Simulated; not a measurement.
# PtS: response to strain

PtS is deformed so: x and y strained by -2 %, z held. What stress and forces result, by LAPW, PAW and all-electron datasets made for the crystal?

Method: DFT PBE, scalar-relativistic.

1 further run of the same task is left out (set aside as unsound or not needed).

## (1) The starting structure

Symmetry: F-43m, No. 216, cubic system. Conventional cell: a = 5.415 Å, b = 5.415 Å, c = 5.415 Å, α = 90.00°, β = 90.00°, γ = 90.00°. Pt (site symmetry -43m) has 4 S at 2.34 Å as nearest neighbours. S (site symmetry -43m) has 4 Pt at 2.34 Å as nearest neighbours.

Coordinates:

```xyz
2
Lattice="0.0000 2.7074 2.7074 2.7074 0.0000 2.7074 2.7074 2.7074 0.0000" Properties=species:S:1:pos:R:3 pbc="T T T"
Pt    0.0000    0.0000    0.0000
S     1.3537    1.3537    1.3537
```

Atoms are numbered in the order of the input: Pt1, S2.

## (2) The deformed structure

Space group F-43m before, I-4m2 after.

## (3) LAPW, all electrons

input.yaml reads:

```yaml
crystal:
  lattice:
    - [0.0, 2.6532739896, 2.7074224384]
    - [2.6532739896, 0.0, 2.7074224384]
    - [2.6532739896, 2.6532739896, 0.0]
  atoms:
    - { symbol: Pt, position: [0.0, 0.0, 0.0] }
    - { symbol: S, position: [0.25, 0.25, 0.25] }
kpoints:
  mp_grid: { grid: [12, 12, 12] }
scf:
  occupations: { method: fermi_dirac, width: 0.03 }
hamiltonian:
  xc: pbe
  pseudopotentials: { kind: all_electron, lapw: { basis_error: 0.0005 } }
output:
  forces: true
  stress: true
  eigenvalues: true
```

Command:

```console
$ dft run input.yaml --threads 1 --pin off --max-ram 2048MiB --backend cpu --events-out ev --progress --plain --runs-dir out
```

Log, shortened:

```text
LAPW: plane waves up to 9.376 Å⁻¹, error target 5.0e-4 eV per atom; small_component_spin mean_spin; S in spheres of 1.008 Å, 14 of its electrons in bands, Dirac shells []; Pt in spheres of 1.306 Å, 42 of its electrons in bands, Dirac shells []
[...]
Pseudopotentials: kind: all_electron
Pseudopotential: Pt, LAPW, valence charge 42, Koelling and Harmon's equation, gaussian nucleus
Pseudopotential: S, LAPW, valence charge 14, Koelling and Harmon's equation, gaussian nucleus
Functional definition: PBE
[...]
Crystal: 2 atoms, lattice volume = 38.120 Å³
Basis set: ecut = 334.90249556576475 eV, 533 PW (Γ), exchange–correlation at level 2
Bands: 34, of which v1, the nominal top of the filled ones, is band 28 counted from 1 (27 counted from 0)
Symmetry: 8 space group operations
Space group: I-4m2 (ITA 119), of the structure as read, at distance tolerance 3.4e-5 Å
k-points: 163 of 1728 (time reversal used)
[...]
SCF iter   1: F=—  HF=-511820.342689 eV  |F-HF|=—  |Δ(HF+E_count)|=         —  Δρ=3.98e-2  dr2=6.95e-1  ethr=1.24e-3  ⟨swp⟩=2.0  Hψ=35160  notcnv=0
[...]
the basis was enlarged: its passes take 524.0 KiB over the memory plan, 1 of 1 planned eigensolver slots
[...]
SCF iter   7: F=-511819.929897 eV  HF=-511819.929897 eV  |F-HF|=1.14e-8  |Δ(HF+E_count)|=   3.11e-6  Δρ=1.14e-5  dr2=3.49e-8  ethr=5.78e-9  ⟨swp⟩=3.0  Hψ=16494  notcnv=0
[...]
the search or the solves at the SCF's close seem to have found levels that the self-consistency loop had missed (the run counts 1). By its estimate they hold under 1e-12 electrons; where the run keeps them, the occupations were computed again with them
SCF converged after 7 iterations
Free energy (F): -511819.929897 eV
[...]
E sigma→0 (E₀):  -511819.927408 eV
Entropy (-TS):   -0.004979 eV (-2.489 meV/atom)
Fermi energy:    15.172513 eV
[...]
--- Forces (eV/Å), atoms counted from 1 ---
  atom   1  Pt    -0.00000000    -0.00000000    -0.00000000
  atom   2  S      0.00000000    -0.00000000     0.00000000
[...]
--- Stress (GPa, compression-positive) ---
        5.187502       0.000000       0.000000
        0.000000       5.187502      -0.000000
        0.000000      -0.000000       5.316216
  P = ⅓ Tr σ = 5.2304 GPa (52.304 kbar)
--- Band table (eV; the first three rows and the last of 163) ---
[...]
```

Wall time 2 min (1 thread, shared host).

In short: pressure 5.23 GPa; no gap.

## (4) Frozen-core PAW

Edit input.yaml of step 3 so:

```diff
@@ -14,3 +14,3 @@
   xc: pbe
-  pseudopotentials: { kind: all_electron, lapw: { basis_error: 0.0005 } }
+  pseudopotentials: { kind: paw }
 output:
@@ -19 +19,2 @@
   eigenvalues: true
+  efg: { contact_densities: true }
```

Command:

```console
$ dft run input.yaml --threads 1 --pin off --max-ram 2048MiB --backend cpu --events-out ev --progress --plain --runs-dir out
```

Log, shortened:

```text
Pt: output.efg is read without spin–orbit coupling, which moves field gradients at and beside such atoms by some per cent and up to a factor of two; PAW files take it under magnetization.noncollinear and magnetization.spin_orbit
[...]
Pseudopotentials: kind: paw
Pseudopotential: Pt, paw, valence charge 18, recommended cutoff 420 eV (normal)
Pseudopotential: S, paw, valence charge 6, recommended cutoff 420 eV (normal)
Functional definition: PBE
[...]
Crystal: 2 atoms, lattice volume = 38.120 Å³
Basis set: ecut = 420 eV, 733 PW (Γ), exchange–correlation on 54×54×54 points (8 copies of the dense FFT grid, shifted against one another)
Bands: 16, of which v1, the nominal top of the filled ones, is band 12 counted from 1 (11 counted from 0)
Symmetry: 8 space group operations
Space group: I-4m2 (ITA 119), of the structure as read, at distance tolerance 3.4e-5 Å
[...]
--- Forces (eV/Å), atoms counted from 1 ---
  atom   1  Pt    -0.00000000    -0.00000000     0.00000000
  atom   2  S     -0.00000000    -0.00000000     0.00000000
[...]
--- Stress (GPa, compression-positive) ---
        5.124419       0.000000      -0.000000
       -0.000000       5.124419      -0.000000
       -0.000000      -0.000000       5.248806
  P = ⅓ Tr σ = 5.1659 GPa (51.659 kbar)
--- PAW observables at the nuclei: V_zz in 10²¹ V/m², potentials from the cell's mean, atoms counted from 1 ---
  atom   1  Pt V_zz =    -0.620247   η = 0.0000   by run symmetry: allowed
            electrostatic potential = -16115.411044 V   contact ρ = 12084484.952842 e/Å³
  atom   2  S  V_zz =    +0.206445   η = 0.0000   by run symmetry: allowed
            electrostatic potential = -1637.720742 V   contact ρ = 19768.850715 e/Å³
--- Band table (eV; the first three rows and the last of 163) ---
  k-point 0: bands = ["-86.1714", "-40.4555", "-40.4318", "-40.4318", "-2.8793", "5.9152", "5.9352", "5.9352", "9.1135", "9.2206", "13.5805", "14.8712", "14.9477", "14.9477", "19.3425", "19.4575"]
[...]
```

It took 11 s on 1 thread, shared host.

This run gives: pressure 5.17 GPa; no gap; Vzz Pt1 -0.62 (η = 0.00), S2 0.21 (η = 0.00) (10²¹ V/m²).

## (5) All-electron PAW on datasets made for the crystal

Edit input.yaml of step 4 so:

```diff
@@ -14,3 +14,3 @@
   xc: pbe
-  pseudopotentials: { kind: paw }
+  pseudopotentials: { kind: all_electron, datasets: crystal }
 output:
```

Command:

```console
$ dft run input.yaml --threads 1 --pin off --max-ram 2048MiB --backend cpu --events-out ev --progress --plain --runs-dir out
```

Log, shortened:

```text
[...]
Pt: output.efg is read without spin–orbit coupling, which moves field gradients at and beside such atoms by some per cent and up to a factor of two; PAW files take it under magnetization.noncollinear and magnetization.spin_orbit
[...]
Pseudopotentials: kind: all_electron
Pseudopotential: Pt, paw, valence charge 18, recommended cutoff 320 eV (normal), Koelling and Harmon's equation, gaussian nucleus
Pseudopotential: S, paw, valence charge 6, recommended cutoff 320 eV (normal), Koelling and Harmon's equation, gaussian nucleus
Functional definition: PBE
[...]
Crystal: 2 atoms, lattice volume = 38.120 Å³
Basis set: ecut = 320 eV, 531 PW (Γ), exchange–correlation on 48×48×48 points (8 copies of the dense FFT grid, shifted against one another)
Bands: 12, of which v1, the nominal top of the filled ones, is band 8 counted from 1 (7 counted from 0)
Symmetry: 8 space group operations
[...]
--- Forces (eV/Å), atoms counted from 1 ---
  atom   1  Pt    -0.00000000    -0.00000000     0.00000000
  atom   2  S     -0.00000000    -0.00000000     0.00000000
[...]
--- Stress (GPa, compression-positive) ---
        5.185356      -0.000000       0.000000
       -0.000000       5.185356      -0.000000
        0.000000      -0.000000       5.314034
  P = ⅓ Tr σ = 5.2282 GPa (52.282 kbar)
  It holds what live shells' own plane waves past their cutoff add
--- PAW observables at the nuclei: V_zz in 10²¹ V/m², potentials from the cell's mean, atoms counted from 1 ---
  atom   1  Pt V_zz =    -0.650336   η = 0.0000   by run symmetry: allowed
            electrostatic potential = -16115.359530 V   contact ρ = 12077554.501976 e/Å³
  atom   2  S  V_zz =    +0.203897   η = 0.0000   by run symmetry: allowed
            electrostatic potential = -1637.788395 V   contact ρ = 19786.938931 e/Å³
--- Band table (eV; the first three rows and the last of 163) ---
  k-point 0: bands = ["-0.2616", "8.5330", "8.5534", "8.5534", "11.7314", "11.8380", "16.1968", "17.4884", "17.5652", "17.5652"]
[...]
```

Wall time 29 s (1 thread, shared host).

In short: pressure 5.23 GPa; no gap; Vzz Pt1 -0.65 (η = 0.00), S2 0.20 (η = 0.00) (10²¹ V/m²).

## (6) Side by side

Stress (GPa, compression positive):

| method | xx | yy | zz | yz | xz | xy |
| --- | --- | --- | --- | --- | --- | --- |
| LAPW | 5.19 | 5.19 | 5.32 | 0.00 | 0.00 | 0.00 |
| PAW | 5.12 | 5.12 | 5.25 | 0.00 | 0.00 | 0.00 |
| crystal datasets | 5.19 | 5.19 | 5.31 | 0.00 | 0.00 | 0.00 |

| method | pressure (GPa) | Vzz Pt1 (10²¹ V/m²) | Vzz S2 (10²¹ V/m²) | SCF cycles, all passes | time |
| --- | --- | --- | --- | --- | --- |
| LAPW | 5.23 | – | – | 7 | 2 min |
| PAW | 5.17 | -0.62 | 0.21 | 6 | 11 s |
| crystal datasets | 5.23 | -0.65 | 0.20 | 10 | 29 s |

## (7) Summary of results

| quantity | value |
| --- | --- |
| pressure | LAPW 5.23, PAW 5.17, crystal datasets 5.23 GPa |
| largest shear or deviatoric stress (LAPW) | 0.09 GPa |

In words: The largest part of the stress beyond the pressure is 0.09 GPa in size, in the zz component; the atoms are carried along and not relaxed. No run of the undeformed cell stands beside it, so the pressure holds what the given cell had before the change. PAW: stress within 0.07 GPa of LAPW. Crystal datasets: stress within 0.01 GPa of LAPW. Spin-orbit coupling is left out, though the cell holds Pt; in elements this heavy it can shift bands and gaps by tenths of an eV.
